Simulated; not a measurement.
# F started on a Hf site and Hf started in the widest void in orthorhombic Pca2_1 HfO2, 97 atoms, charge 0, part 2 of 2

PAW. The steps go on from the part before.

## Step 3: Single point with HSE06

Contents of in.yaml:

```yaml
crystal:
  lattice:
    - [10.456577, 0.000000, 0.000000]
    - [0.000000, 10.034553, 0.000000]
    - [0.000000, 0.000000, 10.083143]
  atoms:
    - { symbol: Hf, position: [0.013562, 0.134790, 0.125714] }
    - { symbol: Hf, position: [0.012563, 0.132819, 0.623431] }
    - { symbol: Hf, position: [0.012504, 0.634286, 0.123122] }
    - { symbol: Hf, position: [0.012827, 0.634324, 0.623449] }
    - { symbol: Hf, position: [0.513005, 0.136647, 0.127061] }
    - { symbol: Hf, position: [0.507631, 0.129624, 0.627776] }
    - { symbol: Hf, position: [0.511509, 0.637348, 0.115035] }
    - { symbol: Hf, position: [0.496900, 0.375840, 0.380618] }
    - { symbol: Hf, position: [0.477665, 0.368129, 0.876709] }
    - { symbol: Hf, position: [0.479394, 0.865411, 0.373228] }
    - { symbol: Hf, position: [0.478102, 0.872143, 0.876672] }
    - { symbol: Hf, position: [0.982036, 0.364419, 0.375698] }
    - { symbol: Hf, position: [0.981464, 0.365419, 0.875073] }
    - { symbol: Hf, position: [0.979624, 0.867580, 0.372822] }
    - { symbol: Hf, position: [0.979071, 0.867077, 0.873228] }
    - { symbol: Hf, position: [0.266124, 0.368485, 0.130237] }
    - { symbol: Hf, position: [0.263822, 0.366986, 0.624897], spin: 0.083 }
    - { symbol: Hf, position: [0.261454, 0.868071, 0.125760] }
    - { symbol: Hf, position: [0.258791, 0.868075, 0.623566] }
    - { symbol: Hf, position: [0.763378, 0.365596, 0.117890] }
    - { symbol: Hf, position: [0.763531, 0.364919, 0.626589] }
    - { symbol: Hf, position: [0.763439, 0.869347, 0.118868] }
    - { symbol: Hf, position: [0.762498, 0.861801, 0.623804] }
    - { symbol: Hf, position: [0.234079, 0.137463, 0.375296] }
    - { symbol: Hf, position: [0.229260, 0.136847, 0.875552] }
    - { symbol: Hf, position: [0.230490, 0.634021, 0.373310] }
    - { symbol: Hf, position: [0.227036, 0.634381, 0.876094] }
    - { symbol: Hf, position: [0.728831, 0.131219, 0.376186] }
    - { symbol: Hf, position: [0.729465, 0.135679, 0.873466] }
    - { symbol: Hf, position: [0.727549, 0.641799, 0.359922] }
    - { symbol: Hf, position: [0.727593, 0.632785, 0.870557] }
    - { symbol: Hf, position: [0.502984, 0.642744, 0.636830], spin: 0.083 }
    - { symbol: F, position: [0.699897, 0.571325, 0.652541], spin: 0.083 }
    - { symbol: O, position: [0.180504, 0.037322, 0.055778] }
    - { symbol: O, position: [0.180893, 0.038062, 0.554862] }
    - { symbol: O, position: [0.181750, 0.537847, 0.058397] }
    - { symbol: O, position: [0.182980, 0.537314, 0.556917], spin: 0.083 }
    - { symbol: O, position: [0.681415, 0.040044, 0.055626] }
    - { symbol: O, position: [0.677215, 0.024899, 0.554484] }
    - { symbol: O, position: [0.682829, 0.539300, 0.055199] }
    - { symbol: O, position: [0.690972, 0.461552, 0.455981], spin: 0.083 }
    - { symbol: O, position: [0.316016, 0.464334, 0.313708] }
    - { symbol: O, position: [0.310101, 0.466450, 0.804083], spin: 0.083 }
    - { symbol: O, position: [0.312948, 0.965575, 0.306852] }
    - { symbol: O, position: [0.312018, 0.969036, 0.803187] }
    - { symbol: O, position: [0.821022, 0.472790, 0.292996] }
    - { symbol: O, position: [0.811406, 0.454938, 0.821512] }
    - { symbol: O, position: [0.813059, 0.964003, 0.304064] }
    - { symbol: O, position: [0.811349, 0.964748, 0.804990] }
    - { symbol: O, position: [0.427795, 0.465427, 0.056340] }
    - { symbol: O, position: [0.446135, 0.465866, 0.564321], spin: 0.083 }
    - { symbol: O, position: [0.430069, 0.967359, 0.057577] }
    - { symbol: O, position: [0.429674, 0.960681, 0.555052] }
    - { symbol: O, position: [0.933775, 0.462239, 0.059001] }
    - { symbol: O, position: [0.930712, 0.463238, 0.560274] }
    - { symbol: O, position: [0.931603, 0.965279, 0.054573] }
    - { symbol: O, position: [0.930353, 0.962347, 0.555408] }
    - { symbol: O, position: [0.063708, 0.036924, 0.306539] }
    - { symbol: O, position: [0.062133, 0.037624, 0.804901] }
    - { symbol: O, position: [0.062511, 0.535578, 0.306924] }
    - { symbol: O, position: [0.060374, 0.537588, 0.807133] }
    - { symbol: O, position: [0.561986, 0.035688, 0.304833] }
    - { symbol: O, position: [0.560689, 0.042136, 0.810646] }
    - { symbol: O, position: [0.556628, 0.544971, 0.287941] }
    - { symbol: O, position: [0.547269, 0.549217, 0.827120], spin: 0.083 }
    - { symbol: O, position: [0.384910, 0.234182, 0.253730] }
    - { symbol: O, position: [0.377104, 0.231936, 0.752068] }
    - { symbol: O, position: [0.377772, 0.731909, 0.248489] }
    - { symbol: O, position: [0.372853, 0.735230, 0.752129], spin: 0.083 }
    - { symbol: O, position: [0.880697, 0.232537, 0.250309] }
    - { symbol: O, position: [0.878156, 0.229084, 0.747492] }
    - { symbol: O, position: [0.878427, 0.732012, 0.245162] }
    - { symbol: O, position: [0.879506, 0.730147, 0.748493] }
    - { symbol: O, position: [0.131103, 0.270853, 0.252351] }
    - { symbol: O, position: [0.129086, 0.271817, 0.749075] }
    - { symbol: O, position: [0.127821, 0.770730, 0.249817] }
    - { symbol: O, position: [0.127555, 0.771305, 0.750207] }
    - { symbol: O, position: [0.635206, 0.272689, 0.251830] }
    - { symbol: O, position: [0.626780, 0.275782, 0.750778] }
    - { symbol: O, position: [0.626434, 0.778957, 0.244778] }
    - { symbol: O, position: [0.621395, 0.782179, 0.750141], spin: 0.083 }
    - { symbol: O, position: [0.113331, 0.271147, 0.500924] }
    - { symbol: O, position: [0.114549, 0.271665, 0.002257] }
    - { symbol: O, position: [0.112110, 0.770956, 0.499707] }
    - { symbol: O, position: [0.112202, 0.771410, 0.000085] }
    - { symbol: O, position: [0.607827, 0.249235, 0.503997] }
    - { symbol: O, position: [0.613348, 0.272855, 0.000891] }
    - { symbol: O, position: [0.611377, 0.752154, 0.497737], spin: 0.083 }
    - { symbol: O, position: [0.615980, 0.775240, 0.996626] }
    - { symbol: O, position: [0.362936, 0.233920, 0.502733] }
    - { symbol: O, position: [0.363323, 0.232031, 0.002316] }
    - { symbol: O, position: [0.360935, 0.730036, 0.501485], spin: 0.083 }
    - { symbol: O, position: [0.361001, 0.734962, 0.998726] }
    - { symbol: O, position: [0.863202, 0.228733, 0.499787] }
    - { symbol: O, position: [0.865435, 0.227803, 0.998956] }
    - { symbol: O, position: [0.860734, 0.726335, 0.495507] }
    - { symbol: O, position: [0.863408, 0.729706, 0.996341] }
  symmetry: { detect: false }
kpoints:
  mp_grid: { grid: [1, 1, 1], shift: [0.25, 0.25, 0.25] }
hamiltonian:
  xc: hse06
magnetization:
  spin_polarized: true
scf:
  occupations: { method: fermi_dirac, width: 0.01 }
output:
  forces: true
  eigenvalues: true
  populations: true
  eigenstates: { kpoints: [[0.25, 0.25, 0.25]], e_range: [-6.0, 6.0], localisation: true }
```

Run with:

```
$ dft run in.yaml --threads 8 --pin off --max-ram 118750MiB --runs-dir r --events-out ev --progress --plain --backend cuda --devices 0, --max-vram 170GiB
```

From the report of the run (the log itself wasn't saved):

```
                   item             value
            plane waves             20751
               k points                 1
                  bands               735
              electrons              1223
         SCF iterations                38
   outer exchange loops                 3
       free energy (eV)      -540381.7370
E at zero smearing (eV)      -540381.7370
      Fermi energy (eV)            15.441
     magnetisation (μB)             1.000
   largest force (eV/Å)  0.330 on atom 46
```

Wall time 1.8 min (1 × NVIDIA GB200 with 8 threads of Arm Neoverse-V2, shared host); peak host memory 5.7 GiB.

At the single k point (¼, ¼, ¼) the filled levels end at 14.041 eV and the empty ones begin at 16.842 eV, a spacing of 2.80 eV. This point lies off Γ, so the spacing can exceed the gap by much.

Frontier states and how far they spread:

```
level (eV)  spin  filling  atoms sharing it  main element  its share  largest atom
     -0.19  down     1.00              24.3             O       0.95    O43 (0.11)
     -0.14    up     1.00              22.6             O       0.95    O54 (0.11)
     -0.12  down     1.00              20.3             O       0.95    O54 (0.13)
     -0.07    up     1.00              21.8             O       0.97             –
     -0.06  down     1.00              20.5             O       0.97    O62 (0.11)
     -0.04    up     1.00              16.7             O       0.96    O64 (0.16)
      0.00  down     1.00              11.5             O       0.95    O64 (0.23)
      2.80  down     0.00               3.0             O       0.91    O41 (0.46)
```

On these atoms HSE06 leaves forces up to 0.33 eV/Å (on O46), as they were relaxed at another level of theory (and may have been on other k points).

Where the spin sits (Löwdin, μB): O41 +0.58, O46 +0.42, Hf30 -0.04, O54 +0.02.

## Step 4: Results

What follows sums up all 2 parts.

```
             level           time  top filled to lowest empty (eV)  moment (μB)
PBEsol, relaxation     38 s (GPU)                             0.99         1.00
             HSE06  1.8 min (GPU)                             2.80         1.00
```

| quantity | value |
| --- | --- |
| relaxation | 24 recorded steps, 16.50 eV gained |
| largest shift | 2.09 Å (F33) |
| largest local moment | +0.58 μB on O |

**What this shows.** Relaxation gains 16.50 eV, with shifts up to 2.09 Å (F33). A shift this large means that the defect left the place where it started, so the values belong to the end structure, not to the one named. At the same k points, PBEsol gives a spacing 1.81 eV smaller than the 2.80 eV of HSE06. In a defect cell this spacing can involve defect levels, so it need not be the gap.
